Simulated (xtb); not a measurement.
# GFN1-xTB run of [PdF6]2− ([PdF6]2-)

Aim: the vertical ionisation energy of [PdF6]2− ([PdF6]2-) at GFN1-xTB, from 2 runs. 

The calculation is run with xtb 6.7.1.

5 further runs of the same task are left out: 5 set aside as unsound or not needed.

## (1) The system as given

[PdF6]2− has 7 atoms, charge -2, and is taken as a singlet. SMILES: `[F][Pd-2]([F])([F])([F])([F])[F]`. The shape comes from GFN2-xTB, which is rough for such elements, and wasn't checked as a minimum.

Bond lengths: Pd1–F2 1.955 Å, Pd1–F3 1.956 Å, Pd1–F4 1.954 Å, Pd1–F5 1.955 Å, Pd1–F6 1.956 Å, Pd1–F7 1.955 Å. Some angles: F2–Pd1–F3 179.9°, F2–Pd1–F4 90.0°, F2–Pd1–F5 90.1°, F2–Pd1–F6 90.0°, F2–Pd1–F7 90.0°, F3–Pd1–F4 90.0°, F3–Pd1–F5 89.9°, F3–Pd1–F6 90.0°, F3–Pd1–F7 90.0°, F4–Pd1–F5 179.9°.

## (2) Energy and gradient at GFN1-xTB

File start.xyz:

```xyz
7

Pd     0.00052000    -0.00007000     0.00034000
F     -0.01830000    -0.01051000     1.95565000
F      0.01782000     0.00951000    -1.95524000
F      1.95422000     0.00558000     0.01824000
F     -1.95472000    -0.00543000    -0.02139000
F     -0.00575000     1.95567000     0.01121000
F      0.00621000    -1.95475000    -0.00880000
```

Launch:

```sh
$ xtb start.xyz --grad --json --gfn 1 -c -2 | tee start.out
```

The program printed:

```text
* xtb version 6.7.1
[...]
          :  # basis functions                  34          :
[...]
          :  # electrons                        54          :
[...]
          :  Hamiltonian                  GFN1-xTB          :
[...]
          :  net charge                         -2          :
          :  unpaired electrons                  0          :
[...]
   *** convergence criteria satisfied after 8 iterations ***
[...]
         ::                     SUMMARY                     ::
         :::::::::::::::::::::::::::::::::::::::::::::::::::::
         :: total energy             -35.765289874659 Eh    ::
         :: gradient norm              0.012337250913 Eh/a0 ::
         :: HOMO-LUMO gap              2.199500182892 eV    ::
         ::.................................................::
         :: SCC energy               -35.765542150853 Eh    ::
         :: -> electrostatic           0.579799931822 Eh    ::
         :: repulsion energy           0.002045995030 Eh    ::
         :: dispersion energy         -0.001793718835 Eh    ::
         :: halogen bond corr.         0.000000000000 Eh    ::
         :: add. restraining           0.000000000000 Eh    ::
         :: total charge              -2.000000000000 e     ::
         :::::::::::::::::::::::::::::::::::::::::::::::::::::
[...]
        27        2.0000           -0.0906816              -2.4676 (HOMO)
        28                         -0.0098514              -0.2681 (LUMO)
[...]
     #   Z sym  total        # sym  WBO       # sym  WBO       # sym  WBO
 ---------------------------------------------------------------------------
     1  46 Pd   4.341 --     4 F    0.724     7 F    0.724     3 F    0.723
                             2 F    0.723     5 F    0.723     6 F    0.723
     2   9 F    0.886 --     1 Pd   0.723     3 F    0.102
     3   9 F    0.886 --     1 Pd   0.723     2 F    0.102
     4   9 F    0.886 --     1 Pd   0.724     5 F    0.102
     5   9 F    0.886 --     1 Pd   0.723     4 F    0.102
     6   9 F    0.886 --     1 Pd   0.723     7 F    0.102
     7   9 F    0.886 --     1 Pd   0.724     6 F    0.102
 ---------------------------------------------------------------------------
[...]
          | TOTAL ENERGY              -35.765289874659 Eh   |
          | GRADIENT NORM               0.012337250913 Eh/α |
          | HOMO-LUMO GAP               2.199500182892 eV   |
           -------------------------------------------------
[...]
```

Standard error:

```text
normal termination of xtb
```

It took 0.044 s on 1 thread of Intel Xeon Platinum 8488C (Sapphire Rapids), shared host.

## (3) Doublet [PdF6]−

File start.xyz:

```xyz
7
[PdF6]2-
Pd     0.000520    -0.000070     0.000340
F     -0.018300    -0.010510     1.955650
F      0.017820     0.009510    -1.955240
F      1.954220     0.005580     0.018240
F     -1.954720    -0.005430    -0.021390
F     -0.005750     1.955670     0.011210
F      0.006210    -1.954750    -0.008800
```

Launch:

```sh
$ xtb start.xyz --grad --gfn 1 --json --chrg -1 --uhf 1 -P 1 > out.txt 2> xtb.err
```

The program printed:

```text
* xtb version 6.7.1
[...]
          :  # basis functions                  34          :
[...]
          :  # electrons                        53          :
[...]
          :  Hamiltonian                  GFN1-xTB          :
[...]
          :  net charge                         -1          :
          :  unpaired electrons                  1          :
[...]
   *** convergence criteria satisfied after 12 iterations ***
[...]
         ::                     SUMMARY                     ::
         :::::::::::::::::::::::::::::::::::::::::::::::::::::
         :: total energy             -35.550213272593 Eh    ::
         :: gradient norm              0.051041119186 Eh/a0 ::
         :: HOMO-LUMO gap              2.161185925132 eV    ::
         ::.................................................::
         :: SCC energy               -35.550465548788 Eh    ::
         :: -> electrostatic           0.223408068746 Eh    ::
         :: repulsion energy           0.002045995030 Eh    ::
         :: dispersion energy         -0.001793718835 Eh    ::
         :: halogen bond corr.         0.000000000000 Eh    ::
         :: add. restraining           0.000000000000 Eh    ::
         :: total charge              -1.000000000000 e     ::
         :::::::::::::::::::::::::::::::::::::::::::::::::::::
[...]
        27        1.6641           -0.3424766              -9.3193 (HOMO)
        28                         -0.2630545              -7.1581 (LUMO)
[...]
     #   Z sym  total        # sym  WBO       # sym  WBO       # sym  WBO
 ---------------------------------------------------------------------------
     1  46 Pd   4.460 --     4 F    0.744     7 F    0.744     5 F    0.743
                             2 F    0.743     3 F    0.743     6 F    0.743
     2   9 F    0.985 --     1 Pd   0.743     3 F    0.143
     3   9 F    0.985 --     1 Pd   0.743     2 F    0.143
     4   9 F    0.986 --     1 Pd   0.744     5 F    0.142
     5   9 F    0.985 --     1 Pd   0.743     4 F    0.142
     6   9 F    0.985 --     1 Pd   0.743     7 F    0.142
     7   9 F    0.986 --     1 Pd   0.744     6 F    0.142
 ---------------------------------------------------------------------------
[...]
          | TOTAL ENERGY              -35.550213272593 Eh   |
          | GRADIENT NORM               0.051041119186 Eh/α |
          | HOMO-LUMO GAP               2.161185925132 eV   |
           -------------------------------------------------
[...]
```

Standard error:

```text
normal termination of xtb
```

It took 0.047 s on 1 thread of Intel Xeon Platinum 8488C (Sapphire Rapids), shared host.

## (4) Results

Level: GFN1-xTB.

| quantity | value |
| --- | --- |
| singlet [PdF6]2−: total energy | -35.76529 Eh |
| singlet [PdF6]2−: HOMO energy | -2.47 eV |
| singlet [PdF6]2−: LUMO energy | -0.27 eV |
| singlet [PdF6]2−: HOMO–LUMO gap | 2.20 eV |
| singlet [PdF6]2−: dispersion energy | -4.71 kJ/mol |
| singlet [PdF6]2−: largest force on an atom | 0.265 eV/Å |
| doublet [PdF6]−: total energy | -35.55021 Eh |
| doublet [PdF6]−: HOMO energy (partly filled) | -9.32 eV |
| doublet [PdF6]−: LUMO energy | -7.16 eV |
| doublet [PdF6]−: dispersion energy | -4.71 kJ/mol |
| doublet [PdF6]−: largest force on an atom | 1.077 eV/Å |
| vertical detachment energy (to the doublet anion) | 5.853 eV |

**Reading.** The vertical ionisation energy comes to 5.85 eV (565 kJ/mol). The largest force (singlet [PdF6]2−) is 0.27 eV/Å: the shape isn't a stationary point for this species at this level. xTB total energies overstate such differences by several eV unless an empirical shift is taken off; none is applied here. Mulliken charges (singlet [PdF6]2−) run from -0.46 on F6 to +0.78 on Pd1.
